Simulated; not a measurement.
# BiP (buckled honeycomb monolayer, one sheet): maximally localised Wannier functions, part 2 of 4

Aim: build maximally localised Wannier functions for BiP (buckled honeycomb monolayer, one sheet) from several sets of trial orbitals, and check spreads and centres, and how well the models interpolate the bands. The runs, in order: PBE, anion s p, 6×6×1; PBE, anion s p, 12×12×1; PBE, anion p, 6×6×1; PBE, all s p, disentangled, 6×6×1; r2SCAN, anion s p, 6×6×1; r2SCAN, anion p, 6×6×1; PBE with spin-orbit coupling, anion s p, 6×6×1; PBE with spin-orbit coupling, cation s and anion p, disentangled, 6×6×1; PBE with spin-orbit coupling, anion p, 6×6×1 (level, trial orbitals, Wannier mesh).

Plane waves, PAW; one sheet in a cell with vacuum, so ε is a mean over the cell's height; no spin-orbit coupling unless a run is so named.

## (4) PBE, anion p, 6×6×1

The input, input.yaml:

```yaml
crystal:
  lattice:
    - [3.8522708562, 0.0, 0.0]
    - [-1.9261354281, 3.3361644237, 0.0]
    - [0.0, 0.0, 26.585660647]
  atoms:
    - { symbol: P, position: [0.3333333333, 0.6666666667, 0.3184278846] }
    - { symbol: Bi, position: [0.6666666667, 0.3333333333, 0.3734048506] }
  periodic: [true, true, false]
kpoints:
  mp_grid: { grid: [6, 6, 1] }
  band_path:
    path:
      - [0, 0, 0]
      - [0.5, 0, 0]
      - [0.3333333333333, 0.3333333333333, 0]
      - [0, 0, 0]
    npoints: 10
hamiltonian:
  xc: pbe
scf:
  occupations: { method: fixed }
  n_extra_bands: 6
output:
  forces: false
  stress: false
  eigenvalues: true
  wannier:
    kmesh: [6, 6, 1]
    projections: [{ species: P, l: p, shell: 3 }]
    minimise: true
    write_hr: true
    conv_tol: 1.0e-08
    max_iter: 3000
```

The program printed:

```text
scf.n_extra_bands = 6 over 10 filled bands (N_el = 20.0): the run solves 16 bands
Engine: dft, x86_64-unknown-linux-gnu
Pseudopotentials: kind: paw
Pseudopotential: P, paw, valence charge 5, recommended cutoff 420 eV (normal), P.paw
Pseudopotential: Bi, paw, valence charge 15, recommended cutoff 420 eV (normal), Bi.paw
Functional definition: PBE
  parameter kappa = 0.804
  parameter beta = 0.06672455060314922
  exchange = pbe_x(kappa = kappa, mu = beta*pi^2/3)
  correlation = pbe_c(beta = beta)
Crystal: 2 atoms, lattice volume = 341.674 Å³
Basis set: ecut = 420 eV, 6689 PW (Γ)
Bands: 16, of which v1, the nominal top of the filled ones, is band 10 counted from 1 (9 counted from 0)
Symmetry: 6 space group operations
Space group: P3m1 (ITA 156), of the structure as read, at distance tolerance 7.0e-5 Å
k-points: 7 of 36 (time reversal used)
Non-local potential: P, projectors of the file, l = 0: 2, l = 1: 2, l = 2: 2
Non-local potential: Bi, projectors of the file, l = 0: 2, l = 1: 2, l = 2: 2, l = 3: 2
PAW form: soft (Blöchl's): semilocal exchange-correlation on the pseudo side does not see the compensation charge
PAW one-centre angular grid: P, 110 points (default); XC on 64 Gauss nodes
PAW one-centre angular grid: Bi, 590 points (default); XC on 64 Gauss nodes
Initial density: superposition of atomic densities (neutral atoms: chi_scale 0, normalization atom), corrected by the library's trained network
Initial wavefunctions: pseudopotential atomic-orbital guess
Functional: x = pbe(κ = 0.804, μ = 0.2195149727645171), c = pbe(β = 0.06672455060314922)
SCF iter   1: F=—  HF=-13151.748312 eV  |F-HF|=—  |Δ(HF+E_count)|=         —  Δρ=1.09e-3  dr2=8.71e-3  ethr=1.77e-3  ⟨swp⟩=7.9  Hψ=691  notcnv=0  defer=26
preconditioner: auto → none  [insulator: Δε(μ)=1.517 eV  Ē_g=9.745 eV  n_scr=14 (ndim 8)  ℏωp=6.4 eV  f_vac=0.772  ε∞_Penn≈1.4]
SCF iter   2: F=—  HF=-13151.748457 eV  |F-HF|=—  |Δ(HF+E_count)|=   1.44e-4  Δρ=4.16e-4  dr2=2.29e-3  ethr=4.36e-5  ⟨swp⟩=4.0  Hψ=289  notcnv=0  defer=27
SCF iter   3: F=—  HF=-13151.750393 eV  |F-HF|=—  |Δ(HF+E_count)|=   1.94e-3  Δρ=5.85e-4  dr2=1.32e-2  ethr=1.15e-5  ⟨swp⟩=4.9  Hψ=240  notcnv=0  defer=27  recentre
SCF iter   4: F=—  HF=-13151.748991 eV  |F-HF|=—  |Δ(HF+E_count)|=   1.40e-3  Δρ=1.95e-4  dr2=2.93e-4  ethr=1.15e-5  ⟨swp⟩=4.6  Hψ=214  notcnv=0  defer=27
SCF iter   5: F=—  HF=-13151.749587 eV  |F-HF|=—  |Δ(HF+E_count)|=   5.96e-4  Δρ=4.30e-5  dr2=6.84e-6  ethr=1.47e-6  ⟨swp⟩=3.4  Hψ=192  notcnv=0  defer=27
SCF iter   6: F=—  HF=-13151.749666 eV  |F-HF|=—  |Δ(HF+E_count)|=   7.94e-5  Δρ=5.87e-6  dr2=1.62e-7  ethr=3.42e-8  ⟨swp⟩=3.0  Hψ=208  notcnv=0  defer=27
SCF iter   7: F=-13151.749666 eV  HF=-13151.749666 eV  |F-HF|=3.71e-8  |Δ(HF+E_count)|=   1.75e-9  Δρ=2.34e-6  dr2=1.52e-8  ethr=5.00e-10  ⟨swp⟩=19.6  Hψ=1036  notcnv=0
SCF 1 converged in 7 iterations: F = -13151.749666 eV  dr2 = 1.52e-8
NSCF: frozen V_eff on 31 k-points, pencils in batches of 32, up to order 72
NSCF: frozen V_eff on 10 k-points, pencils in batches of 32, up to order 64
the Wannier pass solved 10 of the 36 points of its mesh, and has the states at the others by symmetry: states obtained by the crystal's operations at points that were solved too leave a residual of 2.22e-13 eV (read by the count's bands and the next), within 8.33e-6 eV
NSCF: frozen V_eff on 10 k-points, pencils in batches of 32, up to order 64
the Wannier pass solved 10 of the 36 points of its mesh, and has the states at the others by symmetry: states obtained by the crystal's operations at points that were solved too leave a residual of 3.47e-13 eV (read by the count's bands and the next), within 8.33e-6 eV
SCF converged after 7 iterations
Free energy (F): -13151.749666 eV
Harris-Foulkes:  -13151.749666 eV  (|F-HF|=3.71e-8)
Internal energy: -13151.749666 eV  (E = F + TS)
E sigma→0 (E₀):  -13151.749666 eV
Fermi energy:    -5.209373 eV
--- Per-component energies (eV) ---
  E_band       = -374.124227
  E_kinetic    = 370.479232
  E_local      = -17643.387572  (includes V_loc(G=0)·N_el)
  E_nonlocal   = 594.239923
  E_hartree    = 8400.728448
  E_xc         = -210.920711
  E_vxc        = -202.536884  (∫ρ·V_xc dr)
  E_paw        = -11233.151798  (= ΣΔE_a)
  E_vpaw       = -294.376829  (= ΣTr[D̂ρ^β])
  E_aug_tail   = -0.000432  (compensation charges beyond the density's cutoff)
  E_ewald      = 6570.263244
  E_smearing   = -0.000000  (= −TS)
  E_closure    = 0.000000  (closes the sum)
  Σ components = -13151.749666   (vs F -13151.749666, Δ=0.00e0)
--- Band table (eV; the first three rows and the last of 7) ---
  k-point 0: bands = ["-27.4194", "-27.4194", "-27.3342", "-27.3307", "-27.3307", "-17.9189", "-12.1162", "-5.5570", "-5.2094", "-5.2094", "-3.7018", "-1.5591 (-1.5591°)", "-1.5591 (-1.5591°)", "-1.0752 (-1.0854°)", "-0.0385", "0.3662"]
  k-point 1: bands = ["-27.4236", "-27.4048", "-27.3391", "-27.3319", "-27.3243", "-17.5860", "-12.1588", "-7.0409", "-5.7288", "-5.4598", "-3.1429", "-1.6549 (-1.6549°)", "-1.1137 (-1.1137°)", "-0.6073 (-0.6220°)", "0.3456", "0.6923"]
  k-point 2: bands = ["-27.4343", "-27.3771", "-27.3542", "-27.3328", "-27.3038", "-16.6554", "-12.8200", "-8.2989", "-6.4797", "-5.8373", "-3.6328", "-1.5980", "-0.8174 (-0.8174°)", "0.2406 (0.2370°)", "1.2754", "1.4330"]
  k-point 6: bands = ["-27.4131", "-27.3844", "-27.3488", "-27.3458", "-27.2945", "-15.1482", "-14.2038", "-8.9231", "-6.9526", "-6.8632", "-3.2156", "-1.3692", "-0.6935", "2.0878 (2.0877°)", "2.4688", "2.9056"]
  ° read free of the cell's end (the report's vacuum.weakly_bound_levels)
Wannier search: line search 1 of at most 3000: gauge-dependent spread (as the search counts it) 0.9319164 Å², largest recent change 1.5e-1 Å² and fall left 4.9e-3 Å² against conv_tol 1.0e-8 Å², 0 stops escaped
```

Run time: 16 s. Hardware: 1 × NVIDIA H100 80GB HBM3 with 2 threads of AMD EPYC 7R13 (Zen 3), shared host; peak host memory 1.3 GiB.

wannier.win names the bands that the functions span: combinations of 8-11 (counted from 1; 10 are filled). Combinations are drawn from entangled bands, so such a model needn't follow any one band.

The head of wannier.spreads.toml:

```toml
omega_i_ang2 = 12.000162351465548
omega_d_ang2 = 0.0503317211553518
omega_od_ang2 = 0.377602415862599
omega_total_ang2 = 12.428096488483499
least_projectability = 0.4969055713009971
b_vectors_match_mmn = true
n_iter = 21
converged = true
rejected_fitted_steps = 0
```

The functions (centres in Å, on-site energies from the top of the filled bands):

```csv
n,x,y,z,spread (Å²),on-site (eV),nearest atoms,distance (Å)
1,0.509,1.931,8.984,4.143,-1.551,P1,0.78
2,-0.509,1.931,8.984,4.143,-1.551,P1,0.78
3,0.000,2.811,8.984,4.143,-1.551,P1,0.78
```

The largest hoppings ⟨m, 0|H|n, R⟩, one of each Hermitian pair (signs follow the phases of the functions):

```csv
m,n,R,distance (Å),t (eV)
3,3,1 1 0,3.85,0.371
1,1,0 1 0,3.85,0.371
2,2,1 1 0,3.85,0.371
3,3,0 1 0,3.85,0.371
2,2,1 0 0,3.85,0.371
1,1,1 0 0,3.85,0.371
3,2,1 1 0,2.84,-0.306
3,1,0 1 0,2.84,0.306
```

Interpolated bands at the corners of the path, eV from the top of the filled bands:

```csv
point,e1,e2,e3
Γ,-0.18,0.00,0.00
M,-2.98,-1.57,-1.04
K,-3.50,-1.74,-1.65
Γ,-0.18,0.00,0.00
```

Along the path each interpolated band stays within 0.38, 0.33, 0.37 eV of the nearest computed level, from the lowest band up.

## (5) PBE, all s p, disentangled, 6×6×1

input.yaml: that of step 4 with these lines changed.

```diff
@@ -22,3 +22,3 @@
   occupations: { method: fixed }
-  n_extra_bands: 6
+  n_extra_bands: 8
 output:
@@ -29,3 +29,7 @@
     kmesh: [6, 6, 1]
-    projections: [{ species: P, l: p, shell: 3 }]
+    projections:
+      - { species: P, l: s, shell: 3 }
+      - { species: P, l: p, shell: 3 }
+      - { species: Bi, l: s, shell: 6 }
+      - { species: Bi, l: p, shell: 6 }
     minimise: true
@@ -34 +38,2 @@
     max_iter: 3000
+    disentanglement: { window: [-31.21, 12.3], frozen_window: [-13.21, -2.2] }
```

The program printed:

```text
scf.n_extra_bands = 8 over 10 filled bands (N_el = 20.0): the run solves 18 bands
[... 9 set-up lines as earlier in the session ...]
Crystal: 2 atoms, lattice volume = 341.674 Å³
Basis set: ecut = 420 eV, 6689 PW (Γ)
Bands: 18, of which v1, the nominal top of the filled ones, is band 10 counted from 1 (9 counted from 0)
[... 2 set-up lines as earlier in the session ...]
k-points: 7 of 36 (time reversal used)
[... 8 set-up lines as earlier in the session ...]
SCF iter   1: F=—  HF=-13151.748178 eV  |F-HF|=—  |Δ(HF+E_count)|=         —  Δρ=1.08e-3  dr2=8.96e-3  ethr=1.77e-3  ⟨swp⟩=7.9  Hψ=727  notcnv=0  defer=39
preconditioner: auto → none  [insulator: Δε(μ)=1.517 eV  Ē_g=10.462 eV  n_scr=14 (ndim 8)  ℏωp=6.4 eV  f_vac=0.772  ε∞_Penn≈1.4]
SCF iter   2: F=—  HF=-13151.748880 eV  |F-HF|=—  |Δ(HF+E_count)|=   7.02e-4  Δρ=5.31e-4  dr2=6.41e-3  ethr=4.48e-5  ⟨swp⟩=4.3  Hψ=300  notcnv=0  defer=41
SCF iter   3: F=—  HF=-13151.751318 eV  |F-HF|=—  |Δ(HF+E_count)|=   2.44e-3  Δρ=7.66e-4  dr2=2.30e-2  ethr=3.20e-5  ⟨swp⟩=4.4  Hψ=202  notcnv=0  defer=41  recentre
SCF iter   4: F=—  HF=-13151.748931 eV  |F-HF|=—  |Δ(HF+E_count)|=   2.39e-3  Δρ=1.95e-4  dr2=2.14e-4  ethr=3.20e-5  ⟨swp⟩=3.3  Hψ=154  notcnv=0  defer=41
SCF iter   5: F=—  HF=-13151.749536 eV  |F-HF|=—  |Δ(HF+E_count)|=   6.05e-4  Δρ=4.71e-5  dr2=7.62e-6  ethr=1.07e-6  ⟨swp⟩=3.9  Hψ=232  notcnv=0  defer=41
SCF iter   6: F=—  HF=-13151.749666 eV  |F-HF|=—  |Δ(HF+E_count)|=   1.30e-4  Δρ=1.40e-5  dr2=1.02e-6  ethr=3.81e-8  ⟨swp⟩=3.0  Hψ=212  notcnv=0  defer=41
SCF iter   7: F=-13151.749666 eV  HF=-13151.749666 eV  |F-HF|=6.20e-8  |Δ(HF+E_count)|=   5.58e-8  Δρ=3.51e-6  dr2=5.36e-8  ethr=5.00e-10  ⟨swp⟩=19.9  Hψ=1364  notcnv=0
SCF 1 converged in 7 iterations: F = -13151.749666 eV  dr2 = 5.36e-8
NSCF: frozen V_eff on 31 k-points, pencils in batches of 32, up to order 80
NSCF: frozen V_eff on 10 k-points, pencils in batches of 32, up to order 72
the Wannier pass solved 10 of the 36 points of its mesh, and has the states at the others by symmetry: states obtained by the crystal's operations at points that were solved too leave a residual of 1.47e-13 eV (read by the count's bands and the next), within 8.33e-6 eV
NSCF: frozen V_eff on 10 k-points, pencils in batches of 32, up to order 108
the Wannier pass solved 10 of the 36 points of its mesh, and has the states at the others by symmetry: states obtained by the crystal's operations at points that were solved too leave a residual of 9.81e-14 eV (read by the count's bands and the next), within 8.33e-6 eV
NSCF: frozen V_eff on 10 k-points
the Wannier pass solved 10 of the 36 points of its mesh, and has the states at the others by symmetry: states obtained by the crystal's operations at points that were solved too leave a residual of 3.32e-13 eV (read by the count's bands and the next), within 8.33e-6 eV
NSCF: frozen V_eff on 10 k-points
the Wannier pass solved 10 of the 36 points of its mesh, and has the states at the others by symmetry: states obtained by the crystal's operations at points that were solved too leave a residual of 4.69e-13 eV (read by the count's bands and the next), within 8.33e-6 eV
SCF converged after 7 iterations
Free energy (F): -13151.749666 eV
Harris-Foulkes:  -13151.749666 eV  (|F-HF|=6.20e-8)
Internal energy: -13151.749666 eV  (E = F + TS)
E sigma→0 (E₀):  -13151.749666 eV
Fermi energy:    -5.209079 eV
--- Per-component energies (eV) ---
  E_band       = -374.116426
  E_kinetic    = 370.479541
  E_local      = -17643.386431  (includes V_loc(G=0)·N_el)
  E_nonlocal   = 594.238594
  E_hartree    = 8400.727977
  E_xc         = -210.920738
  E_vxc        = -202.536933  (∫ρ·V_xc dr)
  E_paw        = -11233.151421  (= ΣΔE_a)
  E_vpaw       = -294.376491  (= ΣTr[D̂ρ^β])
  E_aug_tail   = -0.000432  (compensation charges beyond the density's cutoff)
  E_ewald      = 6570.263244
  E_smearing   = -0.000000  (= −TS)
  E_closure    = -0.000000  (closes the sum)
  Σ components = -13151.749666   (vs F -13151.749666, Δ=0.00e0)
--- Band table (eV; the first three rows and the last of 7) ---
  k-point 0: bands = ["-27.4189", "-27.4189", "-27.3338", "-27.3302", "-27.3302", "-17.9186", "-12.1158", "-5.5567", "-5.2091", "-5.2091", "-3.7015", "-1.5587 (-1.5587°)", "-1.5587 (-1.5587°)", "-1.0747 (-1.0849°)", "-0.0385", "0.3679", "1.3475", "1.5046"]
  k-point 1: bands = ["-27.4231", "-27.4043", "-27.3386", "-27.3315", "-27.3238", "-17.5856", "-12.1585", "-7.0406", "-5.7285", "-5.4594", "-3.1426", "-1.6546 (-1.6546°)", "-1.1134 (-1.1134°)", "-0.6068 (-0.6216°)", "0.3456", "0.6938", "1.6878", "1.8054"]
  k-point 2: bands = ["-27.4338", "-27.3766", "-27.3538", "-27.3323", "-27.3034", "-16.6551", "-12.8197", "-8.2986", "-6.4794", "-5.8369", "-3.6325", "-1.5977", "-0.8171 (-0.8170°)", "0.2410 (0.2374°)", "1.2756", "1.4339", "2.1740", "2.7336"]
  k-point 6: bands = ["-27.4126", "-27.3839", "-27.3483", "-27.3454", "-27.2941", "-15.1479", "-14.2035", "-8.9228", "-6.9522", "-6.8629", "-3.2153", "-1.3689", "-0.6932", "2.0880 (2.0880°)", "2.4692 (2.4692°)", "2.9059 (2.9051°)", "3.0134", "3.2805"]
  ° read free of the cell's end (the report's vacuum.weakly_bound_levels)
Wannier search: line search 1 of at most 3000: gauge-dependent spread (as the search counts it) 5.2400249 Å², largest recent change 1.2e0 Å² and fall left 7.3e-3 Å² against conv_tol 1.0e-8 Å², 0 stops escaped
```

Wall time 32 s (1 × NVIDIA H100 80GB HBM3 with 2 threads of AMD EPYC 7R13 (Zen 3), shared host); peak host memory 1.3 GiB.

The windows are typed on the program's own energy scale, on which the last band filled by count tops at -5.21 eV.

The head of wannier.spreads.toml:

```toml
omega_i_ang2 = 12.040553025477891
omega_d_ang2 = 0.0277211942022253
omega_od_ang2 = 2.1677558757068907
omega_total_ang2 = 14.236030095387008
least_projectability = 0.8901112522045675
b_vectors_match_mmn = true
n_iter = 37
converged = true
rejected_fitted_steps = 1
dis_converged = true
dis_n_iter = 209
dis_n_moved = 0
dis_level_miss = 0.00713530170369559
```

The functions (centres in Å, on-site energies from the top of the filled bands):

```csv
n,x,y,z,spread (Å²),on-site (eV),nearest atoms,distance (Å)
1,0.000,2.224,9.030,1.607,-2.311,P1,0.56
2,-0.489,2.507,8.338,1.585,-1.778,P1,0.58
3,0.489,2.507,8.338,1.585,-1.778,P1,0.58
4,0.000,1.659,8.338,1.585,-1.778,P1,0.58
5,1.926,1.112,9.357,1.936,-2.217,Bi2,0.57
6,2.547,0.754,10.275,1.979,-1.122,Bi2,0.80
7,1.305,0.754,10.275,1.979,-1.122,Bi2,0.80
8,1.926,1.829,10.275,1.979,-1.122,Bi2,0.80
```

The largest hoppings ⟨m, 0|H|n, R⟩, one of each Hermitian pair (signs follow the phases of the functions):

```csv
m,n,R,distance (Å),t (eV)
5,8,0 0 0,1.17,-2.835
5,7,0 0 0,1.17,2.835
5,6,0 0 0,1.17,-2.835
7,8,0 0 0,1.24,2.414
6,8,0 0 0,1.24,-2.414
6,7,0 0 0,1.24,2.414
1,4,0 0 0,0.89,2.210
1,3,0 0 0,0.89,-2.210
```

Interpolated bands at the corners of the path, eV from the top of the filled bands:

```csv
point,e1,e2,e3,e4,e5,e6,e7,e8
Γ,-12.26,-6.91,-0.35,0.00,0.00,1.51,3.89,3.89
M,-10.51,-8.57,-3.03,-1.57,-1.31,1.86,3.95,4.73
K,-9.88,-8.99,-3.71,-1.74,-1.65,1.99,4.56,4.97
Γ,-12.26,-6.91,-0.35,0.00,0.00,1.51,3.89,3.89
```

Along the path each interpolated band stays within 0.45, 0.01, 0.04, 0.03, 0.02, 0.08, 0.50, 0.89 eV of the nearest computed level, from the lowest band up; bands outside the frozen window needn't match, and between the mesh's points a coarse mesh lets the others stray too.

## (6) r2SCAN, anion s p, 6×6×1

input.yaml: that of step 5 with these lines changed.

```diff
@@ -19,6 +19,6 @@
 hamiltonian:
-  xc: pbe
+  xc: r2scan
 scf:
   occupations: { method: fixed }
-  n_extra_bands: 8
+  n_extra_bands: 6
 output:
@@ -29,7 +29,3 @@
     kmesh: [6, 6, 1]
-    projections:
-      - { species: P, l: s, shell: 3 }
-      - { species: P, l: p, shell: 3 }
-      - { species: Bi, l: s, shell: 6 }
-      - { species: Bi, l: p, shell: 6 }
+    projections: [{ species: P, l: s, shell: 3 }, { species: P, l: p, shell: 3 }]
     minimise: true
@@ -38,2 +34,5 @@
     max_iter: 3000
-    disentanglement: { window: [-31.21, 12.3], frozen_window: [-13.21, -2.2] }
+  write_density: true
+  write_potential: true
+  elf: true
+  volumetric_format: npy
```

The program printed, shortened:

```text
scf.n_extra_bands = 6 over 10 filled bands (N_el = 20.0): the run solves 16 bands
[...]
[... 1 set-up line as earlier in the session ...]
Pseudopotential: P, paw, valence charge 5, recommended cutoff 500 eV (meta_gga), P.paw
Pseudopotential: Bi, paw, valence charge 15, recommended cutoff 500 eV (meta_gga), Bi.paw
Functional definition: r2SCAN
[...]
Crystal: 2 atoms, lattice volume = 341.674 Å³
Basis set: ecut = 500 eV, 8503 PW (Γ), exchange–correlation on 120×120×800 points (64 copies of the dense FFT grid, shifted against one another)
[...]
WARN: The output density's exchange-correlation potential varies sharply where the density is thin. Do not read a vacuum level from v_tot or v_xc, or from such a field of the output density. On a cell that repeats whose density bears no net charge and no dipole along the vacuum's axis use [...]
Free energy (F): -13169.698385 eV
[...]
E sigma→0 (E₀):  -13169.698385 eV
Fermi energy:    -5.432551 eV
[...]
--- Band table (eV; the first three rows and the last of 7) ---
  k-point 0: bands = ["-28.3606", "-28.3606", "-28.2604", "-28.2604", "-28.2604", "-18.6606", "-12.5481", "-5.7565", "-5.4326", "-5.4326", "-3.5645", "-1.5456 (-1.5456°)", "-1.5456 (-1.5456°)", "-0.8076 (-0.8481°)", "0.1076", "0.7801"]
[...]
  ° read free of the cell's end (the report's vacuum.weakly_bound_levels)
Wannier search: line search 1 of at most 3000: gauge-dependent spread (as the search counts it) 2.8678969 Å², largest recent change 9.6e-1 Å² and fall left 1.5e-1 Å² against conv_tol 1.0e-8 Å², 0 stops escaped
```

Wall time 6.7 s (1 × NVIDIA H100 80GB HBM3 with 2 threads of AMD EPYC 7R13 (Zen 3), shared host); peak host memory 1.8 GiB.

wannier.win names the bands that the functions span: combinations of 6-10 (counted from 1; 10 are filled). Combinations are drawn from entangled bands, so such a model needn't follow any one band.

The head of wannier.spreads.toml:

```toml
omega_i_ang2 = 8.742051214968825
omega_d_ang2 = 0.030534964228889034
omega_od_ang2 = 0.6450655131118207
omega_total_ang2 = 9.417651692309535
least_projectability = 0.5983176466794722
b_vectors_match_mmn = true
n_iter = 22
converged = true
rejected_fitted_steps = 0
```

The functions (centres in Å, on-site energies from the top of the filled bands):

```csv
n,x,y,z,spread (Å²),on-site (eV),nearest atoms,distance (Å)
1,0.000,2.224,8.117,1.916,-4.693,P1,0.35
2,-0.864,1.725,9.157,2.501,-4.563,P1,1.21
3,0.864,1.725,9.157,2.501,-4.563,P1,1.21
4,0.000,3.222,9.157,2.501,-4.563,P1,1.21
```

Along the path each interpolated band stays within 1.71, 3.39, 0.78, 0.79 eV of the nearest computed level, from the lowest band up.

Misses of an eV or more mean that the model does not follow those bands.

[end of part 2 of 4]
